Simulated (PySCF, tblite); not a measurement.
# C₅H₁₁GaOS: geometry, infrared bands and NMR shifts

What infrared bands and NMR shifts should C₅H₁₁GaOS (`C[O][GaH]/[C](C)=C\SC`) show?

Computed with tblite 0.8.0 and PySCF 2.14.0, with density-fitted response routines of our own, on a single molecule in the gas phase. Atoms are numbered from 0 throughout.

### 1 Starting geometry

19 atoms, charge 0, multiplicity 1; geometry from: force field or distance geometry start.

Bonds of the start (Å): C0–O1 1.41, O1–Ga2 1.74, Ga2–C3 2.12, C3–C4 1.47, C3–C5 1.34, C5–S6 1.80, S6–C7 1.82, C0–H8 1.11, C0–H9 1.10, C0–H10 1.10, Ga2–H11 1.68, C4–H12 1.11, C4–H13 1.13, C4–H14 1.12, C5–H15 1.09, C7–H16 1.09, C7–H17 1.10, C7–H18 1.13.

### 2 Relaxing the molecule with GFN2-xTB

What the job is given:

```
{"job": {"kind": "relax", "xc": "GFN2-xTB", "basis": "xTB"}, "charge": 0, "multiplicity": 1}
C      2.719700    -1.927100     0.189800
O      2.474100    -0.817800    -0.653000
Ga     1.060200     0.129500    -1.005900
C     -0.240600     1.482500    -0.022600
C      0.159200     2.637000     0.801200
C     -1.503800     1.103500    -0.233000
S     -1.873900    -0.342700    -1.245000
C     -2.579700    -1.545300    -0.080500
H      2.092900    -1.758600     1.091300
H      2.401000    -2.843800    -0.336500
H      3.782200    -2.021300     0.445400
H      1.218700     0.639400    -2.601900
H      0.028500     2.480000     1.888400
H      1.243100     2.831200     0.559800
H     -0.397700     3.543700     0.448900
H     -2.286500     1.697800     0.229100
H     -2.154800    -2.548200    -0.186000
H     -2.458500    -1.198900     0.959800
H     -3.693600    -1.531500    -0.256800
```

The run is started by

```console
$ OMP_NUM_THREADS=1 python probes_run.py task.json out
```

This one command runs all jobs of the session in turn.

Standard output:

```text
step      E/eV     max force
  0    -674.11703    1.879
  1    -674.31905    1.368
  2    -674.44703    0.891
  3    -674.52268    0.708
  4    -674.57017    0.597
  5    -674.59563    0.496
  6    -674.62623    0.535
  7    -674.65479    0.465
  8    -674.68301    0.419
  9    -674.70383    0.378
 10    -674.72129    0.338
 11    -674.74137    0.386
 12    -674.76012    0.317
 13    -674.77455    0.307
 14    -674.78671    0.247
 15    -674.79721    0.243
 16    -674.80635    0.267
 17    -674.81371    0.221
 18    -674.81882    0.147
 19    -674.82326    0.132
 20    -674.82791    0.140
 21    -674.83207    0.129
 22    -674.83521    0.137
 23    -674.83767    0.135
 24    -674.84012    0.122
 25    -674.84294    0.123
 26    -674.84567    0.109
 27    -674.84782    0.114
 28    -674.84965    0.103
 29    -674.85171    0.111
 30    -674.85409    0.141
 31    -674.85641    0.110
 32    -674.85827    0.100
 33    -674.85979    0.083
 34    -674.86145    0.137
 35    -674.86362    0.159
 36    -674.86616    0.127
 37    -674.86857    0.112
 38    -674.87082    0.099
 39    -674.87283    0.105
 40    -674.87447    0.128
 41    -674.87595    0.115
 42    -674.87765    0.117
 43    -674.87985    0.146
 44    -674.88252    0.132
 45    -674.88548    0.177
 46    -674.88860    0.190
 47    -674.89188    0.146
 48    -674.89495    0.134
 49    -674.89757    0.168
 50    -674.89995    0.166
 51    -674.90238    0.139
 52    -674.90514    0.135
 53    -674.90793    0.118
 54    -674.90975    0.094
 55    -674.91146    0.101
 56    -674.91430    0.157
 57    -674.91761    0.183
 58    -674.92088    0.130
 59    -674.92379    0.124
 60    -674.92633    0.163
 61    -674.93044    0.211
 62    -674.93598    0.176
 63    -674.94438    0.237
 64    -674.94667    0.164
 65    -674.94955    0.142
 66    -674.95684    0.202
 67    -674.95966    0.122
 68    -674.96184    0.093
 69    -674.96385    0.095
 70    -674.96481    0.106
 71    -674.96709    0.127
 72    -674.96908    0.119
 73    -674.97096    0.090
 74    -674.97225    0.083
 75    -674.97362    0.120
 76    -674.97574    0.161
 77    -674.97862    0.155
 78    -674.98134    0.133
 79    -674.98342    0.122
 80    -674.98568    0.117
 81    -674.98834    0.150
 82    -674.99268    0.186
 83    -674.99568    0.186
 84    -674.99886    0.111
 85    -675.00144    0.093
 86    -675.00336    0.094
 87    -675.00420    0.091
 88    -675.00545    0.115
 89    -675.00630    0.074
 90    -675.00813    0.087
 91    -675.00878    0.071
 92    -675.01029    0.066
 93    -675.01181    0.084
 94    -675.01389    0.109
 95    -675.01578    0.093
 96    -675.01713    0.061
 97    -675.01787    0.065
 98    -675.01844    0.099
 99    -675.01915    0.072
100    -675.02018    0.056
101    -675.02081    0.058
102    -675.02133    0.054
103    -675.02191    0.053
104    -675.02264    0.057
105    -675.02359    0.077
106    -675.02462    0.075
107    -675.02554    0.063
108    -675.02642    0.063
109    -675.02753    0.073
110    -675.02887    0.086
111    -675.02989    0.083
112    -675.03059    0.109
113    -675.03113    0.066
114    -675.03155    0.043
115    -675.03208    0.048
116    -675.03258    0.039
117    -675.03286    0.033
118    -675.03303    0.026
119    -675.03318    0.025
120    -675.03330    0.018
121    -675.03340    0.020
122    -675.03350    0.023
123    -675.03360    0.021
124    -675.03372    0.018
125    -675.03382    0.021
126    -675.03393    0.026
127    -675.03405    0.023
128    -675.03422    0.027
129    -675.03446    0.033
130    -675.03475    0.042
131    -675.03505    0.045
132    -675.03539    0.037
133    -675.03567    0.033
134    -675.03607    0.033
135    -675.03639    0.032
136    -675.03664    0.039
137    -675.03682    0.038
138    -675.03699    0.029
139    -675.03714    0.024
140    -675.03727    0.020
141    -675.03739    0.023
142    -675.03749    0.028
143    -675.03759    0.027
144    -675.03770    0.028
145    -675.03785    0.027
146    -675.03802    0.027
147    -675.03811    0.018
148    -675.03815    0.010
149    -675.03816    0.008
```

Step by step: (not every step is listed)

```tsv
step	energy from step 0 (eV)	largest force (eV/Å)
0	0.0000	1.8793
1	-0.2020	1.3683
2	-0.3300	0.8910
3	-0.4057	0.7076
4	-0.4531	0.5970
5	-0.4786	0.4957
6	-0.5092	0.5350
7	-0.5378	0.4646
8	-0.5660	0.4195
21	-0.7150	0.1293
34	-0.7444	0.1371
47	-0.7749	0.1463
60	-0.8093	0.1632
73	-0.8539	0.0905
86	-0.8863	0.0939
99	-0.9021	0.0717
112	-0.9136	0.1092
125	-0.9168	0.0211
138	-0.9200	0.0293
144	-0.9207	0.0282
145	-0.9208	0.0271
146	-0.9210	0.0273
147	-0.9211	0.0184
148	-0.9211	0.0102
149	-0.9211	0.0079
```

Distances of close pairs at the start and the end, largest changes first:

```tsv
bond	before (Å)	after (Å)	change (Å)
Ga2–S6	2.981	2.611	-0.370
Ga2–H11	1.683	1.554	-0.129
Ga2–C3	2.119	2.050	-0.069
C7–H18	1.128	1.086	-0.042
C4–H13	1.127	1.091	-0.037
C4–H14	1.121	1.091	-0.030
C3–C4	1.474	1.494	+0.021
O1–Ga2	1.738	1.719	-0.020
```

The next job starts from the end point, and lists it.

### 3 Vibrational analysis with GFN2-xTB

What the job is given:

```
{"job": {"kind": "ir", "xc": "GFN2-xTB", "basis": "xTB"}, "charge": 0, "multiplicity": 1}
C      2.194008    -2.112800     0.334393
O      1.494561    -1.017636    -0.210930
Ga     0.865731     0.273803    -1.154527
C     -0.260301     1.615601    -0.090006
C      0.045989     2.777438     0.798550
C     -1.506714     1.223226    -0.341299
S     -1.690254    -0.195181    -1.408804
C     -1.907429    -1.490556    -0.143122
H      2.046692    -2.140331     1.418058
H      1.828140    -3.048517    -0.096779
H      3.263206    -2.026017     0.127934
H      1.479585     0.493781    -2.565546
H      0.699742     2.451022     1.608587
H      0.583122     3.538262     0.231231
H     -0.860116     3.216208     1.218829
H     -2.429389     1.667684     0.008148
H     -2.011811    -2.433898    -0.669915
H     -1.034865    -1.508459     0.507016
H     -2.809700    -1.274381     0.420722
```

Standard output:

```text
mode    cm-1     km/mol
  1      10.8      0.18
  2      57.1      0.90
  3      60.5      1.70
  4      80.1     12.09
  5     105.5      1.05
  6     117.8      0.21
  7     135.4      2.67
  8     144.5      1.00
  9     159.8      0.88
 10     177.1     38.80
 11     221.7      6.65
 12     300.2     11.32
 13     330.6     18.17
 14     358.7     49.72
 15     388.8     69.53
 16     436.2     38.25
 17     477.7     11.83
 18     542.7    137.83
 19     709.5      8.24
 20     775.5      4.03
 21     782.3     26.33
 22     944.3      2.14
 23     948.6     15.22
 24     999.7      6.81
 25    1003.9      7.36
 26    1101.2     23.49
 27    1103.4    237.89
 28    1133.9      1.97
 29    1135.5      3.21
 30    1177.3      7.80
 31    1304.4      0.32
 32    1381.8      4.84
 33    1415.7      1.33
 34    1429.3      7.75
 35    1438.3      6.53
 36    1459.2      6.37
 37    1465.1     11.50
 38    1483.3      0.63
 39    1487.4      2.04
 40    1605.2     43.29
 41    1638.9    480.02
 42    2932.6     45.60
 43    2939.3     38.38
 44    2954.2     50.08
 45    2985.9     13.90
 46    2988.8     37.92
 47    2998.8      8.21
 48    2999.7      0.81
 49    3023.7     48.37
 50    3039.6      2.85
 51    3053.5      3.56
```

The strongest bands and the atoms that carry them (share of the mass-weighted mode):

```tsv
cm⁻¹	km/mol	atoms
359	49.7	H11 40 %, C3 18 %, C5 17 %, S6 10 %
389	69.5	H11 45 %, C3 16 %, C5 15 %, S6 11 %
543	137.8	H11 90 %
1103	237.9	O1 54 %, C0 41 %
1639	480.0	H11 90 %
2933	45.6	H8 74 %, H9 16 %
2954	50.1	H10 71 %, H9 16 %, H8 10 %
3024	48.4	H15 92 %
```

### 4 Nuclear shieldings: PBE0/pcSseg-1

The job, as its differences from that of step 3:

```diff
@@ -1,2 +1,2 @@
-{"job": {"kind": "ir", "xc": "GFN2-xTB", "basis": "xTB"}, "charge": 0, "multiplicity": 1}
+{"job": {"kind": "nmr", "xc": "PBE0", "basis": "pcSseg-1"}, "charge": 0, "multiplicity": 1}
 C      2.194008    -2.112800     0.334393
```

Method: GIAO PBE0/pcSseg-1 NMR shielding, non-relativistic, gas phase.

Standard output:

```text
coarse grid: 72008 points
cycle   1  E = -2594.2511883897  dE =  3.004e-01  |g| = 1.226e+00  |ddm| = 4.123e+00
cycle   2  E = -2593.8180811545  dE =  4.331e-01  |g| = 1.937e+00  |ddm| = 2.250e+00
cycle   3  E = -2594.4129696098  dE = -5.949e-01  |g| = 3.452e-01  |ddm| = 1.814e+00
cycle   4  E = -2594.4336254961  dE = -2.066e-02  |g| = 9.275e-02  |ddm| = 2.936e-01
cycle   5  E = -2594.4345674920  dE = -9.420e-04  |g| = 2.183e-02  |ddm| = 8.726e-02
cycle   6  E = -2594.4346643512  dE = -9.686e-05  |g| = 5.517e-03  |ddm| = 2.884e-02
cycle   7  E = -2594.4346711025  dE = -6.751e-06  |g| = 1.575e-03  |ddm| = 6.691e-03
final grid: 151376 points
cycle   8  E = -2594.4346554455  dE =  5.396e-07  |g| = 2.180e-03  |ddm| = 4.643e-03
cycle   9  E = -2594.4346538805  dE =  1.565e-06  |g| = 3.286e-03  |ddm| = 6.204e-03
cycle  10  E = -2594.4346566472  dE = -2.767e-06  |g| = 2.943e-04  |ddm| = 3.741e-03
cycle  11  E = -2594.4346566673  dE = -2.015e-08  |g| = 4.769e-05  |ddm| = 2.587e-04
cycle  12  E = -2594.4346566679  dE = -5.825e-10  |g| = 8.549e-06  |ddm| = 6.109e-05
converged SCF energy = -2594.4346566679

GIAO shielding tensors (ppm)
atom      isotropic    diamagn.    paramagn.     s11        s22        s33       span
  0 C      127.575     238.472    -110.898     98.334    100.151    184.239     85.906
  1 O      313.365     405.678     -92.313    223.108    301.873    415.115    192.007
  2 Ga    1532.336    2639.322   -1106.986   1353.882   1550.498   1692.629    338.747
  3 C      -10.645     265.629    -276.274   -114.806    -44.129    127.000    241.807
  4 C      159.398     246.829     -87.431    145.029    148.557    184.609     39.580
  5 C       54.711     260.415    -205.704    -47.880     95.448    116.565    164.445
  6 S      494.532    1059.061    -564.529    376.956    410.898    695.741    318.785
  7 C      159.604     252.700     -93.096    135.182    157.918    185.711     50.530
  8 H       27.259      28.757      -1.498     22.747     24.720     34.308     11.561
  9 H       27.372      27.786      -0.414     22.634     24.996     34.487     11.853
 10 H       27.267      26.651       0.615     22.601     24.654     34.546     11.945
 11 H       26.390      28.473      -2.084     19.933     20.911     38.325     18.392
 12 H       29.389      30.103      -0.714     25.266     28.740     34.160      8.893
 13 H       29.522      27.947       1.574     25.642     27.805     35.119      9.477
 14 H       29.653      29.059       0.594     25.779     28.403     34.776      8.998
 15 H       25.382      33.999      -8.618     22.289     26.369     27.486      5.197
 16 H       29.870      30.450      -0.581     25.602     25.867     38.140     12.538
 17 H       28.920      32.413      -3.494     23.098     29.932     33.730     10.632
 18 H       29.387      30.741      -1.355     24.470     27.275     36.415     11.944
```

Wall time 87 s (1 thread of Arm Neoverse N1, shared host); peak memory 0.94 GiB.

The references, computed at this level on geometries of the same kind, shield at (ppm): 1H TMS 31.72, 13C TMS 186.9, 17O H2O 336.1, 33S CS2 504. Their shielding less the atom's gives the shift. The references are single molecules in the gas phase, so shifts against H2O, NH3, PH3, H3PO4 or CFCl3 are not on the usual liquid scales and can be off by tens of ppm. Atoms listed in one row are averaged.

```tsv
atoms	environment	σ (ppm)	δ (ppm)
C3	fully substituted alkene carbon	-10.6	197.6
C5	alkene CH	54.7	132.2
C0	methyl carbon bonded to O	127.6	59.4
C4	allylic methyl carbon	159.4	27.5
C7	methyl carbon bonded to S	159.6	27.3
H15	hydrogen on an alkene CH	25.38	6.34
H11		26.39	5.33
H8, H9, H10	hydrogen on a methyl carbon bonded to O	27.30	4.42
H16, H17, H18	hydrogen on a methyl carbon bonded to S	29.39	2.33
H12, H13, H14	hydrogen on an allylic methyl carbon	29.52	2.20
O1	oxygen bonded to C, Ga	313.4	22.7
Ga2		1532	–
S6		495	9
```

The run also stored atomic charges by several schemes (e):

```tsv
atoms	Mulliken	IAO	Hirshfeld	ESP fit
C0	0.04	-0.18	-0.04	-0.27
O1	-0.81	-0.63	-0.31	-0.33
Ga2	1.00	0.67	0.39	0.64
C3	-0.51	-0.21	-0.09	-0.12
C4	-0.19	-0.42	-0.12	-0.40
C5	-0.21	-0.29	-0.09	-0.14
S6	-0.06	0.23	0.09	-0.14
C7	-0.35	-0.50	-0.11	-0.26
```

Mayer bond orders: C0–O1 0.91, O1–Ga2 0.78, Ga2–C3 0.61, C3–C4 1.09, C3–C5 1.79, C5–S6 0.99, S6–C7 0.94.

### 5 Summary of results

| quantity | value |
| --- | --- |
| strongest single infrared mode (GFN2-xTB) | 1639 cm⁻¹, 480 km/mol |
| zero-point energy (GFN2-xTB) | 88.6 kcal/mol |
| 13C shifts against TMS (PBE0/pcSseg-1) | 197.6, 132.2, 59.4, 27.5, 27.3 ppm |
| 1H shifts against TMS (PBE0/pcSseg-1, means over atoms taken as alike) | 6.34, 5.33, 4.42, 2.33, 2.20 ppm |
| 17O shifts against H2O (PBE0/pcSseg-1) | 22.7 ppm |
| 33S shifts against CS2 (PBE0/pcSseg-1) | 9 ppm |
| shieldings of Ga (PBE0/pcSseg-1) | Ga2 1532.3 ppm |

In words: Relaxing lowered the energy by 0.921 eV in 149 steps; the close pair that moved most is Ga2–S6, from 2.981 to 2.611 Å. All 51 modes are real, so the xTB geometry is a minimum. The strongest single mode, at 1639 cm⁻¹, moves mainly H11. GFN2-xTB is a fitted tight-binding method: band positions and strengths are rough. Its intensities can rank the bands wrongly. The most deshielded hydrogen is H15 (hydrogen on an alkene CH), at 6.34 ppm: attached to an sp2 carbon and in the plane of the double bond. At PBE0/pcSseg-1: The widest tensor belongs to Ga2: span 339 ppm, with a paramagnetic part of -1107 ppm. Spin-orbit coupling is left out, which matters for shieldings and couplings at and beside the heavy atoms.
